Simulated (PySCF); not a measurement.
**KLi (SMILES [Li][K]) at 5 levels**

We compute a comparison of 5 runs (HF/STO-3G, HF/3-21G, B3LYP/6-31G*, SCS-MP2/def2-TZVP, CCSDT(Q)/def2-TZVP) of KLi. The job is set up through a Python script.

The calculation is run with PySCF 2.14.0.

## 1. Starting point

KLi has 2 atoms, charge 0, and is taken as a singlet. SMILES: `[Li][K]`. The Li1–K2 distance was set to 4.251 Å, away from the relaxed value.

Bond lengths: Li1–K2 4.251 Å.

## 2. A single-point energy at HF/STO-3G (run 1)

geometry.xyz reads:

```xyz
2

Li     0.000000     0.000000    -0.981000
K      0.000000     0.000000     3.270000
```

input.py reads:

```python
from pyscf import gto

mol = gto.Mole()
mol.atom = 'geometry.xyz'
mol.max_memory = 1860
mol.verbose = 3
mol.basis = 'sto-3g'
mol.charge = 0
mol.build()

mf = mol.RHF()
mf.conv_tol = 1e-10
mf.kernel()
if not mf.converged:
    mf = mf.newton().run(mf.mo_coeff, mf.mo_occ)

energy = mf.e_tot
print(f'total energy: {energy:.8f} hartree')
```

Launch:

```bash
$ OMP_NUM_THREADS=1 python input.py
```

Log:

```text
converged SCF energy = -600.396001657182
total energy: -600.39600166 hartree
```

Run time: 2.2 s. Hardware: 1 thread of Intel Xeon at 2.50GHz (Skylake/Cascade Lake), shared host; peak memory 0.12 GiB.

## 3. A single-point energy at HF/3-21G (run 2)

job.py reads:

```python
from pyscf import gto, scf

mol = gto.Mole()
mol.atom = [
    ('Li', (0.000000, 0.000000, -0.981000)),
    ('K', (0.000000, 0.000000, 3.270000)),
]
mol.basis = '3-21g'
mol.max_memory = 1860
mol.verbose = 3
mol.charge = 0
mol.build()

mf = scf.RHF(mol)
mf.conv_tol = 1e-10
mf.kernel()
if not mf.converged:
    mf = mf.newton().run(mf.mo_coeff, mf.mo_occ)

e_tot = mf.e_tot
print('E(%s) = %.9f' % ('HF', e_tot))
```

Launch:

```bash
$ OMP_NUM_THREADS=1 python job.py
```

Log:

```text
converged SCF energy = -603.528035280984
E(HF) = -603.528035281
```

Wall time 1.8 s (1 thread of Intel Xeon at 2.50GHz (Skylake/Cascade Lake), shared host); peak memory 0.1 GiB.

Runs 3 to 4 aren't shown in full; the table further down has their settings and results.

## 4. The energy at CCSDT(Q)/def2-TZVP (run 5)

mol.xyz reads:

```xyz
2
KLi
Li     0.000000     0.000000    -0.981000
K      0.000000     0.000000     3.270000
```

calc.py reads:

```python
from pyscf import gto, scf, cc

mol = gto.M(
    atom='mol.xyz',
    charge=0,
    basis='def2-tzvp',
    max_memory=1860,
    verbose=3,
)

myscf = scf.RHF(mol)
myscf.conv_tol = 1e-10
myscf.kernel()
if not myscf.converged:
    myscf = myscf.newton().run(myscf.mo_coeff, myscf.mo_occ)

mycc = cc.CCSDT(myscf, frozen=5)
mycc.kernel()
e_bracket, e_q = mycc.ccsdt_q()
e_tot = mycc.e_tot + e_q
print('E = %.10f Eh' % e_tot)
```

Launch:

```bash
$ OMP_NUM_THREADS=1 python calc.py
```

Log:

```text
converged SCF energy = -606.579640693837
_make_eris_incore_RCCSDT

WARN: A large `blksize` is being used, which may cause large memory consumption
      for storing contraction intermediates. If memory is sufficient, consider using
      `pyscf.cc.rccsdt_highm.RCCSDT` instead.

WARN: A large `blksize_oovv` is being used, which may cause large memory consumption
      for storing contraction intermediates. If memory is sufficient, consider using
      `pyscf.cc.rccsdt_highm.RCCSDT` instead.

WARN: A large `blksize_oooo` is being used, which may cause large memory consumption
      for storing contraction intermediates. If memory is sufficient, consider using
      `pyscf.cc.rccsdt_highm.RCCSDT` instead.

RCCSDT converged
E(RCCSDT) = -606.8119832276369   E_corr = -0.2323425338002277
E_corr(same-spin) = -0.0452381902217739
E_corr(oppo-spin) = -0.187104343578454
_make_eris_incore_RCCSDT
E = -606.8122288392 Eh
```

It took 13 min on 1 thread of Intel Xeon at 2.50GHz (Skylake/Cascade Lake), shared host; peak memory 0.86 GiB.

## 5. The series

```
run                               level  integration grid  frozen core orbitals  energy (Eh)  dipole moment (D) of the reference  HOMO energy (eV)  LUMO energy (eV)  wall time
  1                           HF/STO-3G                 –                     –  -600.396002                                8.95             -1.90              3.00      2.2 s
  2                            HF/3-21G                 –                     –  -603.528035                                5.08             -3.80             -0.22      1.8 s
  3  B3LYP/6-31G* (spherical functions)                 5                     –  -607.395662                                3.02             -3.05             -1.70        6 s
  4                   SCS-MP2/def2-TZVP                 –                     5  -606.784851                                5.04             -3.83             -0.11      2.1 s
  5                  CCSDT(Q)/def2-TZVP                 –                     5  -606.812229                                5.04             -3.83             -0.11     13 min
```

## 6. Summary of results

| quantity | value |
| --- | --- |
| run 5: total energy | -606.81223 Eh |
| run 5: dipole moment (Hartree–Fock density) | 5.04 D |
| run 5: HOMO energy (Hartree–Fock orbitals) | -3.83 eV |
| run 5: LUMO energy (Hartree–Fock orbitals) | -0.11 eV |
| run 5: HOMO–LUMO gap (Hartree–Fock orbitals) | 3.72 eV |
| run 5: correlation energy (5 core orbitals frozen) | -232.6 mEh |
| run 5: T1 diagnostic | 0.023 |

In words: Over runs 1, 2, 3 the dipole moment (its size) runs from 3.02 D (B3LYP/6-31G*) to 8.95 D (HF/STO-3G). The two ends differ in method and basis. Over runs 1, 2, 3 the HOMO–LUMO gap runs from 1.35 eV (B3LYP/6-31G*) to 4.89 eV (HF/STO-3G). In run 1 the basis is minimal, so the values are rough. All runs together took 14 min, the longest 13 min.
